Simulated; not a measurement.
# La3Os (element-swapped structure): how the settings move a relaxation, part 2 of 2

Aim: see which settings change the result for La3Os (element-swapped structure), by how much, and at what cost.

Reference level DFT PBE, plane waves, PAW, scalar-relativistic, no spin polarisation. Earlier steps stand in the parts before.

### 6 Variant: mp_grid.shift [0.5, 0.5, 0.5], dr2_threshold 1.0e-05

Contents of input.yaml:

```yaml
crystal:
  lattice:
    - [6.266242, 0.0, 0.0]
    - [0.0, 6.266242, 0.0]
    - [0.0, 0.0, 6.266242]
  atoms:
    - { symbol: La, position: [0.25, 0.0, 0.5] }
    - { symbol: La, position: [0.5, 0.75, 0.0] }
    - { symbol: La, position: [0.75, 0.0, 0.5] }
    - { symbol: La, position: [0.5, 0.25, 0.0] }
    - { symbol: La, position: [0.0, 0.5, 0.75] }
    - { symbol: La, position: [0.0, 0.5, 0.25] }
    - { symbol: Os, position: [0.0, 0.0, 0.0] }
    - { symbol: Os, position: [0.5, 0.5, 0.5] }
  symmetry: { tolerance: 0.0003 }
kpoints:
  mp_grid: { grid: [3, 3, 3], shift: [0.5, 0.5, 0.5] }
magnetization:
  spin_polarized: false
scf:
  occupations: { method: fermi_dirac }
  convergence: { dr2_threshold: 1.0e-05 }
hamiltonian:
  pseudopotentials: { kind: paw }
  xc: pbe
basis:
  ecutwfc: 420
output:
  forces: true
  stress: true
  eigenvalues: true
relax:
  max_steps: 40
  cell: {}
```

Started as:

```console
$ dft run input.yaml --threads 1 --pin off --max-ram 2560MiB --backend cpu --events-out ev --progress --plain --runs-dir out
```

What it wrote:

```text
Warning: scf.convergence.dr2_threshold = 1e-5 eV is looser than this run's default, which is 1e-7 eV or tighter. The error in the forces grows as the threshold's square root, so leave the key out unless less accurate forces are enough
Warning: relax.cell: scf.convergence.dr2_threshold = 1e-5 eV is looser than the 8e-10 eV advised for a relaxation that steers and ends on the stress (1e-10 eV for each atom of the cell: 8). What an SCF threshold leaves in a stress goes as its square root, and in the free energy as the threshold itself, and one threshold admits the most on a small cell: of the crystals measured, under no hybrid functional and no lock of the moments, on runs that ended without the residual-converged pass, on stresses that held no estimate of that error, the worst erred by over 100 MPa in a component at 1e-7 eV an atom and by under 5 at 1e-10. Set scf.convergence.dr2_threshold to 8e-10 eV or tighter. The threshold is an SCF's pass mark: one that does not reach it within its budget of iterations ends unconverged, or closes short of it on a stop that the run arms, and scf.convergence.dr2_threshold's page says what that costs each kind of run
Warning: RAYON_NUM_THREADS=1 ignored (pool sized by the plan → 1); use --threads N
The last accepted step is kept in <dir> (removed where the run ends without a failure and the disk answers)
Engine: dft, aarch64-unknown-linux-gnu
Pseudopotentials: kind: paw
Pseudopotential: La, paw, valence charge 11, recommended cutoff 420 eV (normal), La.paw
Pseudopotential: Os, paw, valence charge 16, recommended cutoff 420 eV (normal), Os.paw
Functional definition: PBE
  parameter kappa = 0.804
  parameter beta = 0.06672455060314922
  exchange = pbe_x(kappa = kappa, mu = beta*pi^2/3)
  correlation = pbe_c(beta = beta)
Crystal: 8 atoms, lattice volume = 246.049 Å³
Basis set: ecut = 420 eV, 4801 PW (Γ), exchange–correlation on 90×90×90 points (8 copies of the dense FFT grid, shifted against one another)
Bands: 59, of which v1, the nominal top of the filled ones, is band 49 counted from 1 (48 counted from 0)
Symmetry: 48 space group operations
Space group: Pm-3n (ITA 223), of the structure as read, at distance tolerance 1.9e-3 Å
k-points: 4 of 27
Non-local potential: La, projectors of the file, l = 0: 3, l = 1: 2, l = 2: 2, l = 3: 3
Non-local potential: Os, projectors of the file, l = 0: 3, l = 1: 2, l = 2: 2, l = 3: 1
PAW form: soft (Blöchl's): semilocal exchange-correlation on the pseudo side does not see the compensation charge
PAW one-centre angular grid: La, 590 points (default); XC on 64 Gauss nodes
PAW one-centre angular grid: Os, 590 points (default); XC on 64 Gauss nodes
Initial density: superposition of atomic densities (neutral atoms: chi_scale 0, normalization atom), corrected by the library's trained network
Initial wavefunctions: pseudopotential atomic-orbital guess
Functional: x = pbe(κ = 0.804, μ = 0.2195149727645171), c = pbe(β = 0.06672455060314922)
SCF iter   1: F=—  HF=-60267.239544 eV  |F-HF|=—  |Δ(HF+E_count)|=         —  Δρ=7.76e-3  dr2=3.03e-1  ethr=1.77e-3  ⟨swp⟩=5.0  Hψ=1116  notcnv=0
preconditioner: auto → Kerker (q_TF=auto, 2.340 Å⁻¹)  [metal: Δε(μ)=0.178 eV  Ē_g=9.831 eV  σ=0.100 eV  W_gap=0.38  n_scr=56 (ndim 8)  ℏωp=19.8 eV  f_vac=0.000  D(μ)=10.74/eV (n_scr^D=80)]
SCF iter   2: F=—  HF=-60267.222431 eV  |F-HF|=—  |Δ(HF+E_count)|=   1.71e-2  Δρ=3.12e-3  dr2=2.60e-2  ethr=3.09e-4  ⟨swp⟩=3.2  Hψ=463  notcnv=0
SCF iter   3: F=—  HF=-60267.222314 eV  |F-HF|=—  |Δ(HF+E_count)|=   1.17e-4  Δρ=9.88e-4  dr2=1.75e-3  ethr=2.65e-5  ⟨swp⟩=1.5  Hψ=248  notcnv=0
SCF iter   4: F=—  HF=-60267.222655 eV  |F-HF|=—  |Δ(HF+E_count)|=   3.41e-4  Δρ=2.20e-4  dr2=2.35e-4  ethr=1.79e-6  ⟨swp⟩=2.2  Hψ=438  notcnv=0
SCF iter   5: F=—  HF=-60267.222664 eV  |F-HF|=—  |Δ(HF+E_count)|=   8.80e-6  Δρ=5.00e-5  dr2=1.01e-5  ethr=2.40e-7  ⟨swp⟩=2.0  Hψ=349  notcnv=0
SCF iter   6: F=-60267.222663 eV  HF=-60267.222664 eV  |F-HF|=4.44e-7  |Δ(HF+E_count)|=   6.23e-8  Δρ=1.40e-5  dr2=8.18e-7  ethr=1.02e-8  ⟨swp⟩=10.2  Hψ=1134  notcnv=0
SCF 1 converged in 6 iterations: F = -60267.222663 eV  dr2 = 8.18e-7
relax step   1: F+E_penalty+E_count = -60267.22266333 eV  Δ(F+E_penalty+E_count) = +0.000e0 eV  max|allowed force component| = 1.053e-17 eV/Å  Δτ_max = 0.0000 Å  P = -6.608 GPa  Ω = 246.049 Å³  (6 SCF iters, accepted)
Crystal: 8 atoms, lattice volume = 211.790 Å³
Basis set: ecut = 420 eV, 4139 PW (Γ), exchange–correlation on 90×90×90 points (8 copies of the dense FFT grid, shifted against one another)
Initial density: handed on by an earlier stage of this run
Initial wavefunctions: those handed on with the density
SCF iter   1: F=—  HF=-60268.432783 eV  |F-HF|=—  |Δ(HF+E_count)|=         —  Δρ=2.92e-2  dr2=4.93e0  ethr=3.10e-3  ⟨swp⟩=12.5  Hψ=1172  notcnv=0
preconditioner: auto → Kerker (q_TF=auto, 2.399 Å⁻¹)  [metal: Δε(μ)=0.138 eV  Ē_g=9.898 eV  σ=0.100 eV  W_gap=0.32  n_scr=56 (ndim 8)  ℏωp=21.3 eV  f_vac=0.000  D(μ)=7.43/eV (n_scr^D=56)]
SCF iter   2: F=—  HF=-60268.037448 eV  |F-HF|=—  |Δ(HF+E_count)|=   3.95e-1  Δρ=1.07e-2  dr2=6.02e-1  ethr=3.10e-3  ⟨swp⟩=2.5  Hψ=302  notcnv=0
preconditioner: auto → Resta (q_TF=auto, 2.399 Å⁻¹)  ε∞=5.6  [insulator: Δε(μ)=0.331 eV  Ē_g=9.966 eV  σ=0.100 eV  W_gap=0.53  n_scr=56 (ndim 8)  ℏωp=21.3 eV  f_vac=0.000  D(μ)=6.67/eV (n_scr^D=56)  ε∞_Penn≈5.6]
SCF iter   3: F=—  HF=-60268.005168 eV  |F-HF|=—  |Δ(HF+E_count)|=   3.23e-2  Δρ=2.06e-3  dr2=9.27e-3  ethr=6.15e-4  ⟨swp⟩=3.0  Hψ=347  notcnv=0
SCF iter   4: F=—  HF=-60268.005409 eV  |F-HF|=—  |Δ(HF+E_count)|=   2.41e-4  Δρ=7.37e-4  dr2=1.97e-3  ethr=9.46e-6  ⟨swp⟩=2.2  Hψ=423  notcnv=0
SCF iter   5: F=—  HF=-60268.005262 eV  |F-HF|=—  |Δ(HF+E_count)|=   1.47e-4  Δρ=2.87e-4  dr2=2.90e-4  ethr=2.01e-6  ⟨swp⟩=2.0  Hψ=250  notcnv=0
SCF iter   6: F=—  HF=-60268.005252 eV  |F-HF|=—  |Δ(HF+E_count)|=   9.97e-6  Δρ=4.63e-5  dr2=1.05e-5  ethr=2.96e-7  ⟨swp⟩=2.0  Hψ=327  notcnv=0
SCF iter   7: F=-60268.005251 eV  HF=-60268.005252 eV  |F-HF|=4.82e-8  |Δ(HF+E_count)|=   4.36e-7  Δρ=8.81e-6  dr2=1.86e-7  ethr=1.02e-8  ⟨swp⟩=11.8  Hψ=1180  notcnv=0
SCF 2 converged in 7 iterations: F = -60268.005251 eV  dr2 = 1.86e-7
relax step   2: F+E_penalty+E_count = -60268.00525149 eV  Δ(F+E_penalty+E_count) = -7.826e-1 eV  max|allowed force component| = 7.065e-18 eV/Å  Δτ_max = 0.0000 Å  P = +0.290 GPa  Ω = 211.790 Å³  energy of the carried Pulay correction = +2.114e-3 eV  (7 SCF iters, accepted)
Crystal: 8 atoms, lattice volume = 213.035 Å³
iter 1 solved again at ethr=5.56e-6 eV; its pass at ethr=3.10e-3 eV (dr2=5.44e-3 eV) is discarded
SCF iter   1: F=—  HF=-60268.006666 eV  |F-HF|=—  |Δ(HF+E_count)|=         —  Δρ=1.10e-3  dr2=6.97e-3  ethr=5.56e-6  ⟨swp⟩=2.0  Hψ=1113  notcnv=0
preconditioner: auto → Resta (q_TF=auto, 2.397 Å⁻¹)  ε∞=5.6  [insulator: Δε(μ)=0.396 eV  Ē_g=9.974 eV  σ=0.100 eV  W_gap=0.61  n_scr=56 (ndim 8)  ℏωp=21.3 eV  f_vac=0.000  D(μ)=6.57/eV (n_scr^D=56)  ε∞_Penn≈5.6]
SCF iter   2: F=—  HF=-60268.006016 eV  |F-HF|=—  |Δ(HF+E_count)|=   6.50e-4  Δρ=2.42e-4  dr2=2.14e-4  ethr=5.56e-6  ⟨swp⟩=2.0  Hψ=279  notcnv=0
iter 3 did not close the SCF: its close was put off for the readings that it lacked (scf_convergence_deferred on its scf_iter line)
SCF iter   3: F=-60268.005988 eV  HF=-60268.005990 eV  |F-HF|=2.85e-6  |Δ(HF+E_count)|=   2.55e-5  Δρ=7.38e-5  dr2=8.46e-6  ethr=2.18e-7  ⟨swp⟩=2.0  Hψ=289  notcnv=0
iter 4 did not close the SCF: its close was put off for the readings that it lacked (scf_convergence_deferred on its scf_iter line)
SCF iter   4: F=-60268.005990 eV  HF=-60268.005990 eV  |F-HF|=1.39e-7  |Δ(HF+E_count)|=   6.72e-7  Δρ=1.34e-5  dr2=4.30e-7  ethr=8.63e-9  ⟨swp⟩=2.0  Hψ=435  notcnv=0
iter 5 did not close the SCF: its close was put off for the readings that it lacked (scf_convergence_deferred on its scf_iter line)
SCF iter   5: F=-60268.005990 eV  HF=-60268.005990 eV  |F-HF|=7.68e-8  |Δ(HF+E_count)|=   8.79e-8  Δρ=4.36e-6  dr2=9.31e-8  ethr=4.38e-10  ⟨swp⟩=2.0  Hψ=413  notcnv=0
SCF iter   6: F=-60268.005990 eV  HF=-60268.005990 eV  |F-HF|=7.49e-10  |Δ(HF+E_count)|=   3.74e-9  Δρ=7.28e-7  dr2=1.82e-9  ethr=9.50e-11  ⟨swp⟩=4.5  Hψ=687  notcnv=0
SCF 3 converged in 6 iterations: F = -60268.005990 eV  dr2 = 1.82e-9
relax step   3: F+E_penalty+E_count = -60268.00598989 eV  Δ(F+E_penalty+E_count) = -7.384e-4 eV  max|allowed force component| = 1.675e-17 eV/Å  Δτ_max = 0.0000 Å  P = -0.077 GPa  Ω = 213.035 Å³  energy of the carried Pulay correction = +2.032e-3 eV  (6 SCF iters, accepted)
Crystal: 8 atoms, lattice volume = 212.773 Å³
iter 1 solved again at ethr=2.47e-7 eV; its pass at ethr=3.10e-3 eV (dr2=2.42e-4 eV) is discarded
SCF iter   1: F=—  HF=-60268.006101 eV  |F-HF|=—  |Δ(HF+E_count)|=         —  Δρ=2.35e-4  dr2=3.15e-4  ethr=2.47e-7  ⟨swp⟩=2.5  Hψ=1153  notcnv=0
preconditioner: auto → Resta (q_TF=auto, 2.398 Å⁻¹)  ε∞=5.6  [insulator: Δε(μ)=0.388 eV  Ē_g=9.973 eV  σ=0.100 eV  W_gap=0.60  n_scr=56 (ndim 8)  ℏωp=21.3 eV  f_vac=0.000  D(μ)=6.58/eV (n_scr^D=56)  ε∞_Penn≈5.6]
iter 2 did not close the SCF: its close was put off for the readings that it lacked (scf_convergence_deferred on its scf_iter line)
SCF iter   2: F=-60268.006065 eV  HF=-60268.006071 eV  |F-HF|=6.71e-6  |Δ(HF+E_count)|=   2.99e-5  Δρ=4.93e-5  dr2=8.52e-6  ethr=2.47e-7  ⟨swp⟩=2.0  Hψ=279  notcnv=0
iter 3 did not close the SCF: its close was put off for the readings that it lacked (scf_convergence_deferred on its scf_iter line)
SCF iter   3: F=-60268.006070 eV  HF=-60268.006070 eV  |F-HF|=1.33e-7  |Δ(HF+E_count)|=   1.04e-6  Δρ=1.57e-5  dr2=3.93e-7  ethr=8.69e-9  ⟨swp⟩=2.0  Hψ=291  notcnv=0
iter 4 did not close the SCF: its close was put off for the readings that it lacked (scf_convergence_deferred on its scf_iter line)
SCF iter   4: F=-60268.006070 eV  HF=-60268.006070 eV  |F-HF|=1.64e-9  |Δ(HF+E_count)|=   3.72e-8  Δρ=2.66e-6  dr2=1.23e-8  ethr=4.01e-10  ⟨swp⟩=2.2  Hψ=427  notcnv=0
iter 5 did not close the SCF: its close was put off for the readings that it lacked (scf_convergence_deferred on its scf_iter line)
SCF iter   5: F=-60268.006070 eV  HF=-60268.006070 eV  |F-HF|=7.06e-10  |Δ(HF+E_count)|=   4.05e-9  Δρ=5.93e-7  dr2=1.31e-9  ethr=1.26e-11  ⟨swp⟩=2.0  Hψ=445  notcnv=0
SCF iter   6: F=-60268.006070 eV  HF=-60268.006070 eV  |F-HF|=1.46e-11  |Δ(HF+E_count)|=  9.46e-11  Δρ=1.17e-7  dr2=3.31e-11  ethr=1.34e-12  ⟨swp⟩=1.0  Hψ=565  notcnv=0
SCF 4 converged in 6 iterations: F = -60268.006070 eV  dr2 = 3.31e-11
relax step   4: F+E_penalty+E_count = -60268.00607027 eV  Δ(F+E_penalty+E_count) = -8.037e-5 eV  max|allowed force component| = 1.185e-17 eV/Å  Δτ_max = 0.0000 Å  P = -0.001 GPa  Ω = 212.773 Å³  energy of the carried Pulay correction = +2.049e-3 eV  (6 SCF iters, accepted)
Basis set: ecut = 420 eV, 4139 PW (Γ), exchange–correlation on 80×80×80 points (8 copies of the dense FFT grid, shifted against one another)
Initial wavefunctions: pseudopotential atomic-orbital guess (no wavefunctions were taken with the density)
iter 1 solved again at ethr=1.03e-7 eV; its pass at ethr=3.10e-3 eV (dr2=1.01e-4 eV) is discarded
SCF iter   1: F=—  HF=-60268.002297 eV  |F-HF|=—  |Δ(HF+E_count)|=         —  Δρ=1.74e-4  dr2=9.10e-6  ethr=1.03e-7  ⟨swp⟩=4.8  Hψ=1880  notcnv=0
preconditioner: auto → Resta (q_TF=auto, 2.398 Å⁻¹)  ε∞=5.6  [insulator: Δε(μ)=0.390 eV  Ē_g=9.973 eV  σ=0.100 eV  W_gap=0.60  n_scr=56 (ndim 8)  ℏωp=21.3 eV  f_vac=0.000  D(μ)=6.57/eV (n_scr^D=56)  ε∞_Penn≈5.6]
SCF iter   2: F=—  HF=-60268.002630 eV  |F-HF|=—  |Δ(HF+E_count)|=   3.33e-4  Δρ=8.99e-5  dr2=2.33e-6  ethr=9.29e-9  ⟨swp⟩=8.8  Hψ=1204  notcnv=0
iter 3 did not close the SCF: its close was put off for the readings that it lacked (scf_convergence_deferred on its scf_iter line)
SCF iter   3: F=-60268.002632 eV  HF=-60268.002632 eV  |F-HF|=1.59e-7  |Δ(HF+E_count)|=   2.40e-6  Δρ=6.73e-6  dr2=1.96e-7  ethr=2.38e-9  ⟨swp⟩=2.0  Hψ=421  notcnv=0
iter 4 did not close the SCF: its close was put off for the readings that it lacked (scf_convergence_deferred on its scf_iter line)
SCF iter   4: F=-60268.002632 eV  HF=-60268.002632 eV  |F-HF|=1.01e-8  |Δ(HF+E_count)|=   3.67e-9  Δρ=2.60e-6  dr2=1.68e-8  ethr=2.00e-10  ⟨swp⟩=1.5  Hψ=247  notcnv=0
iter 5 did not close the SCF: its close was put off for the readings that it lacked (scf_convergence_deferred on its scf_iter line)
SCF iter   5: F=-60268.002632 eV  HF=-60268.002632 eV  |F-HF|=1.64e-9  |Δ(HF+E_count)|=   2.71e-9  Δρ=5.55e-7  dr2=1.82e-9  ethr=1.71e-11  ⟨swp⟩=2.0  Hψ=310  notcnv=0
SCF iter   6: F=-60268.002632 eV  HF=-60268.002632 eV  |F-HF|=0.00e0  |Δ(HF+E_count)|=  1.31e-10  Δρ=6.21e-8  dr2=1.34e-11  ethr=1.86e-12  ⟨swp⟩=1.0  Hψ=688  notcnv=0
SCF 5 converged in 6 iterations: F = -60268.002632 eV  dr2 = 1.34e-11
relax step   5: F+E_penalty+E_count = -60268.00263218 eV  Δ(F+E_penalty+E_count) = +3.438e-3 eV  max|allowed force component| = 9.252e-18 eV/Å  Δτ_max = 0.0000 Å  P = +0.011 GPa  Ω = 212.773 Å³  stress off target by 1.11e-2 GPa  SCF on the basis re-selected at this cell (its energy is not comparable with the rows above)  (6 SCF iters)
basis re-selected at this cell: Δ(F+E_penalty+E_count) = +3.438e-3 eV, ΔP = +0.012 GPa vs the last step (what re-selecting the basis moved, of the pressure what is left beyond the Pulay correction that the steps carried, after the strain that the cell walked since its last selection, with what the two solves' SCF thresholds leave and, on support functions, any second-order correction that the steps lacked; it is no measure of the basis error at this ecutwfc). The dense FFT grid was sized anew with the basis: this SCF ran on 40×40×40 points, the steps before it on 45×45×45, so part of this shift can come from that change (see relax.cell in the input reference). This SCF's stress stands 1.11e-2 GPa from its target on what of the cell is left free (relax.cell.stress_tol is 5.00e-2 GPa) and its largest allowed force component is 9.25e-18 eV/Å (relax.f_tol is 1.00e-2 eV/Å): within both
SCF converged after 6 iterations
Free energy (F): -60268.002632 eV
Harris-Foulkes:  -60268.002632 eV  (|F-HF|=0.00e0)
Internal energy: -60267.772679 eV  (E = F + TS)
E sigma→0 (E₀):  -60267.887656 eV
Entropy (-TS):   -0.229953 eV (-28.744 meV/atom)
Fermi energy:    14.866443 eV
--- Per-component energies (eV) ---
  E_band       = -433.430766
  E_kinetic    = 2301.054141
  E_local      = -4485.520123  (includes V_loc(G=0)·N_el)
  E_nonlocal   = 570.920245
  E_hartree    = 1720.162766
  E_xc         = -1374.679204
  E_vxc        = -1460.950146  (∫ρ·V_xc dr)
  E_paw        = -50522.979920  (= ΣΔE_a)
  E_vpaw       = -799.260366  (= ΣTr[D̂ρ^β])
  E_aug_tail   = -0.000116  (compensation charges beyond the density's cutoff)
  E_ewald      = -8476.730468
  E_smearing   = -0.229953  (= −TS)
  E_closure    = 0.000000  (closes the sum)
  Σ components = -60268.002632   (vs F -60268.002632, Δ=0.00e0)
--- Forces (eV/Å), atoms counted from 1 ---
  atom   1  La    -0.00000000    -0.00000000     0.00000000
  atom   2  La    -0.00000000    -0.00000000    -0.00000000
  atom   3  La     0.00000000     0.00000000    -0.00000000
  atom   4  La     0.00000000    -0.00000000     0.00000000
  atom   5  La     0.00000000     0.00000000     0.00000000
  atom   6  La    -0.00000000    -0.00000000    -0.00000000
  atom   7  Os    -0.00000000     0.00000000     0.00000000
  atom   8  Os    -0.00000000     0.00000000    -0.00000000
  max |Σ_I F_I| component: 9.25e-18 eV/Å
--- Stress (GPa, compression-positive) ---
        0.011053      -0.000000       0.000000
       -0.000000       0.011053       0.000000
        0.000000       0.000000       0.011053
  P = ⅓ Tr σ = 0.0111 GPa (0.111 kbar)
--- Band table (eV) ---
  k-point 0: bands = ["-70.1364", "-70.1364", "-29.5540", "-29.5540", "-29.5539", "-29.5539", "-29.5538", "-29.5538", "-17.7601", "-17.5504", "-17.5504", "-17.0423", "-17.0423", "-17.0280", "-3.1791", "-3.1791", "-2.8729", "-1.8803", "-1.8674", "-1.8674", "-1.3015", "-0.9816", "-0.9816", "-0.8196", "-0.7463", "-0.7389", "-0.7389", "-0.6107", "-0.6107", "0.2397", "0.2886", "0.2886", "11.0593", "11.3624", "12.8037", "12.8037", "13.0774", "13.0774", "13.1628", "13.3776", "13.3776", "13.5417", "13.7459", "13.7459", "13.9797", "13.9797", "14.2498", "14.2821", "14.5335", "14.5335", "14.9236", "15.4235", "15.5343", "15.5343", "15.8864", "15.8864", "16.2818", "16.2818", "16.2933"]
  k-point 1: bands = ["-70.1364", "-70.1364", "-29.5540", "-29.5540", "-29.5539", "-29.5539", "-29.5538", "-29.5538", "-17.6379", "-17.6379", "-17.3246", "-17.3246", "-17.0378", "-17.0378", "-3.1104", "-3.1104", "-1.9005", "-1.9005", "-1.5484", "-1.5484", "-1.4616", "-1.4616", "-1.1141", "-1.1141", "-0.8839", "-0.8839", "-0.6248", "-0.6248", "-0.5970", "-0.5970", "0.2731", "0.2731", "11.5103", "11.5103", "12.7065", "12.7065", "12.9177", "12.9177", "13.2137", "13.2137", "13.4688", "13.4688", "13.6170", "13.6170", "14.2229", "14.2229", "14.4128", "14.4128", "14.9915", "14.9915", "15.1857", "15.1857", "15.6687", "15.6687", "16.0438", "16.0438", "16.1590", "16.1590", "16.4229"]
  k-point 2: bands = ["-70.1364", "-70.1364", "-29.5541", "-29.5541", "-29.5539", "-29.5539", "-29.5538", "-29.5538", "-17.6183", "-17.4217", "-17.3437", "-17.3437", "-17.2610", "-17.0394", "-3.1159", "-1.8593", "-1.8593", "-1.7272", "-1.7101", "-1.5735", "-1.5735", "-1.3437", "-1.2762", "-1.1992", "-1.1992", "-0.8677", "-0.7865", "-0.7865", "-0.5768", "-0.5768", "-0.5457", "0.2722", "11.9161", "11.9161", "12.4925", "12.6197", "12.6197", "12.9684", "13.2790", "13.4109", "13.4109", "13.5978", "13.5978", "13.7820", "13.8483", "14.0985", "14.4601", "14.4692", "15.0519", "15.3380", "15.4486", "15.4486", "15.7963", "15.7963", "15.8275", "16.0260", "16.0260", "16.0534", "16.3621"]
  k-point 3: bands = ["-70.1364", "-70.1364", "-29.5540", "-29.5540", "-29.5540", "-29.5540", "-29.5540", "-29.5540", "-17.3425", "-17.3425", "-17.3425", "-17.3425", "-17.3425", "-17.3425", "-1.8380", "-1.8380", "-1.7254", "-1.7254", "-1.7254", "-1.7254", "-1.7254", "-1.7254", "-0.9390", "-0.9390", "-0.9390", "-0.9390", "-0.9390", "-0.9390", "-0.7570", "-0.7570", "-0.7570", "-0.7570", "12.5395", "12.5395", "13.0135", "13.0135", "13.0135", "13.0135", "13.0135", "13.0135", "13.2410", "13.2410", "13.2410", "13.2410", "14.3526", "14.3526", "14.3526", "14.3526", "14.3526", "14.3526", "15.7621", "15.7621", "15.7621", "15.7621", "15.7621", "15.7621", "16.9275", "16.9275", "16.9275"]
--- Relaxed structure (4 steps of the walk, 4 accepted, 1 SCFs on fresh bases) ---
  F+E_penalty+E_count = -60268.00263218 eV   max|allowed force component| = 9.252e-18 eV/Å   (the final SCF, on the basis selected at the relaxed cell)
  cell:  # Å, volume = 212.7733 Å³
    - [5.969973090608403, 2.2469182684517753e-34, -5.0074178554068125e-33]
    - [2.2469182684517753e-34, 5.969973090608403, 0.0]
    - [-5.0074178554068125e-33, 0.0, 5.969973090608403]
  atoms:
    - { symbol: La, position: [0.25000000000000006, -3.260592097000474e-35, 0.5000000000000001] }
    - { symbol: La, position: [0.5000000000000001, 0.7500000000000001, 9.571173456874818e-35] }
    - { symbol: La, position: [0.7500000000000001, -1.2756228670376202e-35, 0.5000000000000001] }
    - { symbol: La, position: [0.5000000000000001, 0.25000000000000006, 5.47317246598376e-35] }
    - { symbol: La, position: [-3.146061173310962e-34, 0.5000000000000001, 0.7500000000000001] }
    - { symbol: La, position: [-2.32646097513275e-34, 0.5000000000000001, 0.25000000000000006] }
    - { symbol: Os, position: [1.0950096763929411e-34, 1.1255495885626075e-35, -2.626782617574332e-35] }
    - { symbol: Os, position: [0.5000000000000001, 0.5000000000000001, 0.5000000000000001] }
```

It took 29 s on 1 thread of Arm Neoverse V1, shared host; peak memory 0.49 GiB.

Changing the k-point mesh and convergence setting moves the energy by -13.0 meV/atom, and the final volume goes from 211.14 to 212.77 Å³. The energy is not variational in the mesh, so the sign tells nothing. Of the settings changed, the mesh is the one that moves energies this far. These settings are too coarse to quote as the system's properties.

### 7 All runs together

What follows sums up all 2 parts.

```tsv
run	ending	energy change	pressure (GPa)	gap (eV)	force (eV/Å)	cycles	time
reference	converged	0	0.0	0.00	0.00	32	29 s
1: xc r2scan	converged	not comparable	0.0	0.00	0.00	39	56 s
2: scf.algorithm density_mixing	converged	0.0 meV/atom	0.0	0.00	0.00	32	29 s
3: xc lda	converged	not comparable	0.0	0.00	0.00	40	35 s
4: mp_grid.shift [0.5, 0.5, 0.5], dr2_threshold 1.0e-05	converged	-13.0 meV/atom	0.0	0.00	0.00	31	29 s
```

**Reading.** Of the converged runs whose energies compare with the reference's, «mp_grid.shift [0.5, 0.5, 0.5], dr2_threshold 1.0e-05» moves the energy most (-13.0 meV/atom) and «scf.algorithm density_mixing» least (0.0 meV/atom). Run 1 ran under the cutoff that the potentials recommend, as the log warns, so basis error is mixed into its values.

Caveats on the reference run: it is run without spin, though an odd electron count or open d shells could carry moments; its mesh is coarse for a cell with so small a gap or none.
